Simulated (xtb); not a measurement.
# CH5BN2 (SMILES [H]/N=C/BN): GFN2-xTB

We compute a geometry optimisation of CH5BN2. 

The results are computed with xtb 6.7.1.

4 further runs of the same task are left out: 4 set aside as unsound or not needed.

## (1) Starting point

The species is CH5BN2 (9 atoms), meant as a singlet with charge 0. As SMILES, `[H]/N=C/BN`. All atoms were displaced at random from a relaxed shape. The run starts from this shape.

Bond lengths: N1–C2 1.270 Å, C2–B3 1.635 Å, B3–N4 1.456 Å, N1–H5 1.095 Å, C2–H6 1.138 Å, B3–H7 1.044 Å, N4–H8 0.917 Å, N4–H9 1.085 Å. Angles: N1–C2–B3 122.3°, C2–B3–N4 115.1°, N1–C2–H6 121.6°, B3–C2–H6 116.0°, C2–N1–H5 112.3°, C2–B3–H7 122.2°, N4–B3–H7 121.9°, B3–N4–H8 120.5°, B3–N4–H9 124.0°, H8–N4–H9 115.0°.

## (2) A structure relaxation at GFN2-xTB

Contents of .CHRG:

```
0
```

Contents of .UHF:

```
0
```

Contents of struc.xyz:

```xyz
9

N     -0.015940     1.324810    -1.682400
C     -0.221680     0.781350    -0.552610
B      0.460860    -0.642980    -0.129720
N      0.155240    -1.097130     1.219970
H     -0.483640     2.311980    -1.760570
H     -0.885740     1.269620     0.232450
H      1.188210    -1.107750    -0.717040
H      0.456710    -1.910540     1.515840
H     -0.537010    -0.593370     1.887070
```

The run is started by

```
$ xtb struc.xyz --gfn 2 -o tight > xtb.out
```

The log of the run:

```text
* xtb version 6.7.1
   ID    Z sym.   atoms
    1    7 N      1, 4
    2    6 C      2
    3    5 B      3
    4    1 H      5-9

           -------------------------------------------------
          |                Calculation Setup                |
           -------------------------------------------------

          program call               : xtb struc.xyz --gfn 2 -o tight
          coordinate file            : struc.xyz
          omp threads                :                     1

           -------------------------------------------------
          |                 G F N 2 - x T B                 |
           -------------------------------------------------

      * Hamiltonian:
        H0-scaling (s, p, d)           1.850000    2.230000    2.230000
        zeta-weighting                 0.500000
      * Dispersion:
        s8                             2.700000
        a1                             0.520000
        a2                             5.000000
        s9                             5.000000
      * Repulsion:
        kExp                           1.500000    1.000000
        rExp                           1.000000
      * Coulomb:
        alpha                          2.000000
        third order                    shell-resolved
        anisotropic                    true
        a3                             3.000000
        a5                             4.000000
        cn-shift                       1.200000
        cn-exp                         4.000000
        max-rad                        5.000000

          ...................................................
          :                      SETUP                      :
          :.................................................:
          :  # basis functions                  21          :
          :  # atomic orbitals                  21          :
          :  # shells                           13          :
          :  # electrons                        22          :
          :  max. iterations                   250          :
          :  Hamiltonian                  GFN2-xTB          :
          :  restarted?                      false          :
          :  GBSA solvation                  false          :
          :  PC potential                    false          :
          :  electronic temp.          300.0000000     K    :
          :  accuracy                    1.0000000          :
          :  -> integral cutoff          0.2500000E+02      :
          :  -> integral neglect         0.1000000E-07      :
          :  -> SCF convergence          0.1000000E-05 Eh   :
          :  -> wf. convergence          0.1000000E-03 e    :
          :  Broyden damping             0.4000000          :
          :  net charge                          0          :
          :  unpaired electrons                  0          :
          ...................................................

 iter      E             dE          RMSdq      gap      omega  full diag
   1    -11.7909072 -0.117909E+02  0.749E+00    3.31       0.0  T
   2    -11.8511202 -0.602130E-01  0.490E+00    2.92       1.0  T
   3    -11.8473618  0.375840E-02  0.263E+00    2.52       1.0  T
[... 8 lines of this table left out ...]
  12    -11.8750209 -0.135756E-08  0.257E-05    2.63    1299.4  T

   *** convergence criteria satisfied after 12 iterations ***

         #    Occupation            Energy/Eh            Energy/eV
      -------------------------------------------------------------
         1        2.0000           -0.6121351             -16.6570
       ...           ...                  ...                  ...
         5        2.0000           -0.5062014             -13.7744
         6        2.0000           -0.5043645             -13.7245
         7        2.0000           -0.4515325             -12.2868
[... 8 lines of this table left out ...]
        16                          0.1091759               2.9708
       ...                                ...                  ...
        21                          0.7555355              20.5592
      -------------------------------------------------------------
                  HL-Gap            0.0967010 Eh            2.6314 eV
             Fermi-level           -0.3102038 Eh           -8.4411 eV

 SCC (total)                   0 d,  0 h,  0 min,  0.010 sec
 SCC setup                      ...        0 min,  0.000 sec (  1.587%)
 Dispersion                     ...        0 min,  0.000 sec (  2.218%)
 classical contributions        ...        0 min,  0.000 sec (  0.288%)
 integral evaluation            ...        0 min,  0.001 sec ( 10.975%)
 iterations                     ...        0 min,  0.006 sec ( 55.705%)
 molecular gradient             ...        0 min,  0.003 sec ( 26.343%)
 printout                       ...        0 min,  0.000 sec (  2.536%)

[... 3 lines left out ...]
         :: total energy             -11.707850899615 Eh    ::
[... 39 lines left out ...]
          :   energy convergence         0.1000000E-05 Eh   :
          :   grad. convergence          0.8000000E-03 Eh/α :
[... 26 lines left out ...]
 * total energy  :   -11.7078509 Eh     change       -0.3945289E-11 Eh
[... 16 lines left out ...]
 * total energy  :   -11.7358859 Eh     change       -0.2803505E-01 Eh
[... 16 lines left out ...]
 * total energy  :   -11.7383249 Eh     change       -0.2438968E-02 Eh
[... 18 lines left out ...]
 * total energy  :   -11.7383947 Eh     change       -0.6981567E-04 Eh
[... 18 lines left out ...]
 * total energy  :   -11.7387354 Eh     change       -0.3406621E-03 Eh
[... 17 lines left out ...]
 * total energy  :   -11.7387508 Eh     change       -0.1543983E-04 Eh
[... 17 lines left out ...]
 * total energy  :   -11.7387482 Eh     change        0.2598503E-05 Eh
[... 17 lines left out ...]
 * total energy  :   -11.7387618 Eh     change       -0.1353424E-04 Eh
[... 16 lines left out ...]
 * total energy  :   -11.7387635 Eh     change       -0.1683499E-05 Eh
[... 15 lines left out ...]
 * total energy  :   -11.7387640 Eh     change       -0.5507137E-06 Eh
[... 4 lines left out ...]
   *** GEOMETRY OPTIMIZATION CONVERGED AFTER 10 ITERATIONS ***
[... 2 lines left out ...]
 total energy gain   :        -0.0309131 Eh      -19.3983 kcal/mol
[... 15 lines left out ...]
 final structure:
[... 33 lines left out ...]
          |                Final Singlepoint                |
[... 18 lines left out ...]
          :  -> SCF convergence          0.1000000E-05 Eh   :
          :  -> wf. convergence          0.1000000E-03 e    :
[... 10 lines left out ...]
   *** convergence criteria satisfied after 3 iterations ***

         #    Occupation            Energy/Eh            Energy/eV
      -------------------------------------------------------------
         1        2.0000           -0.6137015             -16.6997
       ...           ...                  ...                  ...
         5        2.0000           -0.5133016             -13.9676
         6        2.0000           -0.5060597             -13.7706
         7        2.0000           -0.4529161             -12.3245
[... 8 lines of this table left out ...]
        16                          0.1542617               4.1977
       ...                                ...                  ...
        21                          0.6384281              17.3725
      -------------------------------------------------------------
                  HL-Gap            0.0951619 Eh            2.5895 eV
             Fermi-level           -0.3040254 Eh           -8.2730 eV

 SCC (total)                   0 d,  0 h,  0 min,  0.006 sec
 SCC setup                      ...        0 min,  0.000 sec (  2.483%)
 Dispersion                     ...        0 min,  0.000 sec (  1.009%)
 classical contributions        ...        0 min,  0.000 sec (  0.398%)
 integral evaluation            ...        0 min,  0.001 sec ( 18.599%)
 iterations                     ...        0 min,  0.002 sec ( 28.222%)
 molecular gradient             ...        0 min,  0.003 sec ( 44.756%)
 printout                       ...        0 min,  0.000 sec (  4.065%)

         :::::::::::::::::::::::::::::::::::::::::::::::::::::
         ::                     SUMMARY                     ::
         :::::::::::::::::::::::::::::::::::::::::::::::::::::
         :: total energy             -11.738764001710 Eh    ::
         :: gradient norm              0.000130399751 Eh/a0 ::
         :: HOMO-LUMO gap              2.589486492863 eV    ::
         ::.................................................::
         :: SCC energy               -11.901620208629 Eh    ::
         :: -> isotropic ES            0.037148392530 Eh    ::
         :: -> anisotropic ES          0.006265612109 Eh    ::
         :: -> anisotropic XC          0.013159715586 Eh    ::
         :: -> dispersion             -0.003514364931 Eh    ::
         :: repulsion energy           0.162856206919 Eh    ::
         :: add. restraining           0.000000000000 Eh    ::
         :: total charge              -0.000000000000 e     ::
         :::::::::::::::::::::::::::::::::::::::::::::::::::::

           -------------------------------------------------
          |                Property Printout                |
           -------------------------------------------------

    * Orbital Energies and Occupations

         #    Occupation            Energy/Eh            Energy/eV
      -------------------------------------------------------------
         1        2.0000           -0.6137015             -16.6997
         2        2.0000           -0.6096853             -16.5904
         3        2.0000           -0.5480233             -14.9125
[... 17 lines of this table left out ...]
        21                          0.6384281              17.3725
      -------------------------------------------------------------
                  HL-Gap            0.0951619 Eh            2.5895 eV
             Fermi-level           -0.3040254 Eh           -8.2730 eV

     #   Z          covCN         q      C6AA      α(0)
     1   7 N        1.772    -0.298    28.528     7.909
     2   6 C        2.732     0.020    27.547     8.593
     3   5 B        2.682     0.231    18.045     7.137
[... 5 lines of this table left out ...]
     9   1 H        0.860     0.162     1.321     1.800

 Mol. C6AA /au·bohr⁶  :        766.654873
 Mol. C8AA /au·bohr⁸  :      17204.171436
 Mol. α(0) /au        :         43.412392

Wiberg/Mayer (AO) data.
largest (>0.10) Wiberg bond orders for each atom

 ---------------------------------------------------------------------------
     #   Z sym  total        # sym  WBO       # sym  WBO       # sym  WBO
 ---------------------------------------------------------------------------
     1   7 N    3.027 --     2 C    1.972     5 H    0.957
     2   6 C    3.915 --     1 N    1.972     3 B    0.972     6 H    0.948
     3   5 B    3.437 --     4 N    1.446     2 C    0.972     7 H    0.969
[... 5 lines of this table left out ...]
     9   1 H    0.974 --     4 N    0.957
 ---------------------------------------------------------------------------

Topologies differ in total number of bonds
Writing topology from bond orders to xtbtopo.mol

molecular dipole:
                 x           y           z       tot (Debye)
 q only:       -0.146      -0.484       0.889
   full:       -0.537      -0.260       1.373       3.805
molecular quadrupole (traceless):
                xx          xy          yy          xz          yz          zz
 q only:       -0.754      -0.675       1.109       0.599      -1.235      -0.355
  q+dip:       -1.458      -2.943       3.240       0.775      -1.958      -1.782
   full:       -0.807      -1.702       3.127       1.913      -1.679      -2.320

           -------------------------------------------------
          |                Geometry Summary                 |
           -------------------------------------------------

      molecular mass/u    :       55.8748741
   center of mass at/Å    :        0.0639587       0.1276896      -0.2128779
  moments of inertia/u·Å² :        0.1177145E+02   0.1231745E+03   0.1349433E+03
rotational constants/cm⁻¹ :        0.1432077E+01   0.1368597E+00   0.1249239E+00

 * 5 selected distances

     #   Z          #   Z                                           value/Å
     1   7 N        2   6 C                                       1.2619342
     3   5 B        4   7 N                                       1.3790144 (max)
     3   5 B        7   1 H                                       1.1669963
     4   7 N        8   1 H                                       1.0062762 (min)
     4   7 N        9   1 H                                       1.0079067

 * 4 distinct bonds (by element types)

   Z      Z             #   av. dist./Å        max./Å        min./Å
   1 H    5 B           1     1.1669963     1.1669963     1.1669963
   1 H    7 N           2     1.0070914     1.0079067     1.0062762
   5 B    7 N           1     1.3790144     1.3790144     1.3790144
   6 C    7 N           1     1.2619342     1.2619342     1.2619342

optimized geometry written to: xtbopt.xyz

           -------------------------------------------------
          | TOTAL ENERGY              -11.738764001710 Eh   |
          | GRADIENT NORM               0.000130399751 Eh/α |
          | HOMO-LUMO GAP               2.589486492863 eV   |
           -------------------------------------------------

------------------------------------------------------------------------
------------------------------------------------------------------------
 total:
 * wall-time:     0 d,  0 h,  0 min,  0.117 sec
 *  cpu-time:     0 d,  0 h,  0 min,  0.115 sec
 * ratio c/w:     0.986 speedup
 SCF:
 * wall-time:     0 d,  0 h,  0 min,  0.010 sec
 *  cpu-time:     0 d,  0 h,  0 min,  0.010 sec
 * ratio c/w:     0.971 speedup
 ANC optimizer:
 * wall-time:     0 d,  0 h,  0 min,  0.082 sec
 *  cpu-time:     0 d,  0 h,  0 min,  0.081 sec
 * ratio c/w:     0.988 speedup
```

Standard error:

```text
normal termination of xtb
```

It took 0.17 s on 1 thread of Intel Xeon at 2.50GHz (Skylake/Cascade Lake), shared host.

Steps, from the record of the run:

```csv
step,energy from the first frame kept (eV)
0,0.0000
1,-0.7629
2,-0.8292
3,-0.8311
4,-0.8404
5,-0.8408
6,-0.8408
7,-0.8411
8,-0.8412
9,-0.8412
```

After the run. Bond lengths: N1–C2 1.262 Å, C2–B3 1.578 Å, B3–N4 1.379 Å, N1–H5 1.022 Å, C2–H6 1.109 Å, B3–H7 1.167 Å, N4–H8 1.006 Å, N4–H9 1.008 Å. Angles: N1–C2–B3 121.8°, C2–B3–N4 117.7°, N1–C2–H6 121.2°, B3–C2–H6 117.0°, C2–N1–H5 116.0°, C2–B3–H7 121.9°, N4–B3–H7 120.4°, B3–N4–H8 124.1°, B3–N4–H9 123.4°, H8–N4–H9 112.6°.

## (3) Summary of results

At GFN2-xTB:

| quantity | value |
| --- | --- |
| total energy at the end | -11.73876 Eh |
| dipole moment | 3.81 D |
| HOMO energy | -9.57 eV |
| LUMO energy | -6.98 eV |
| HOMO–LUMO gap | 2.59 eV |
| dispersion energy | -9.23 kJ/mol |
| mean polarisability (D4 model) | 43.4 bohr³ |

**Reading.** At the final geometry: Bond lengths: N1–C2 1.262 Å, C2–B3 1.578 Å, B3–N4 1.379 Å, N1–H5 1.022 Å, C2–H6 1.109 Å, B3–H7 1.167 Å, N4–H8 1.006 Å, N4–H9 1.008 Å. Angles: N1–C2–B3 121.8°, C2–B3–N4 117.7°, N1–C2–H6 121.2°, B3–C2–H6 117.0°, C2–N1–H5 116.0°, C2–B3–H7 121.9°, N4–B3–H7 120.4°, B3–N4–H8 124.1°, B3–N4–H9 123.4°, H8–N4–H9 112.6°. The optimisation took 10 steps and changed the energy by -0.841 eV. Mulliken charges run from -0.30 on N4 to +0.23 on B3.
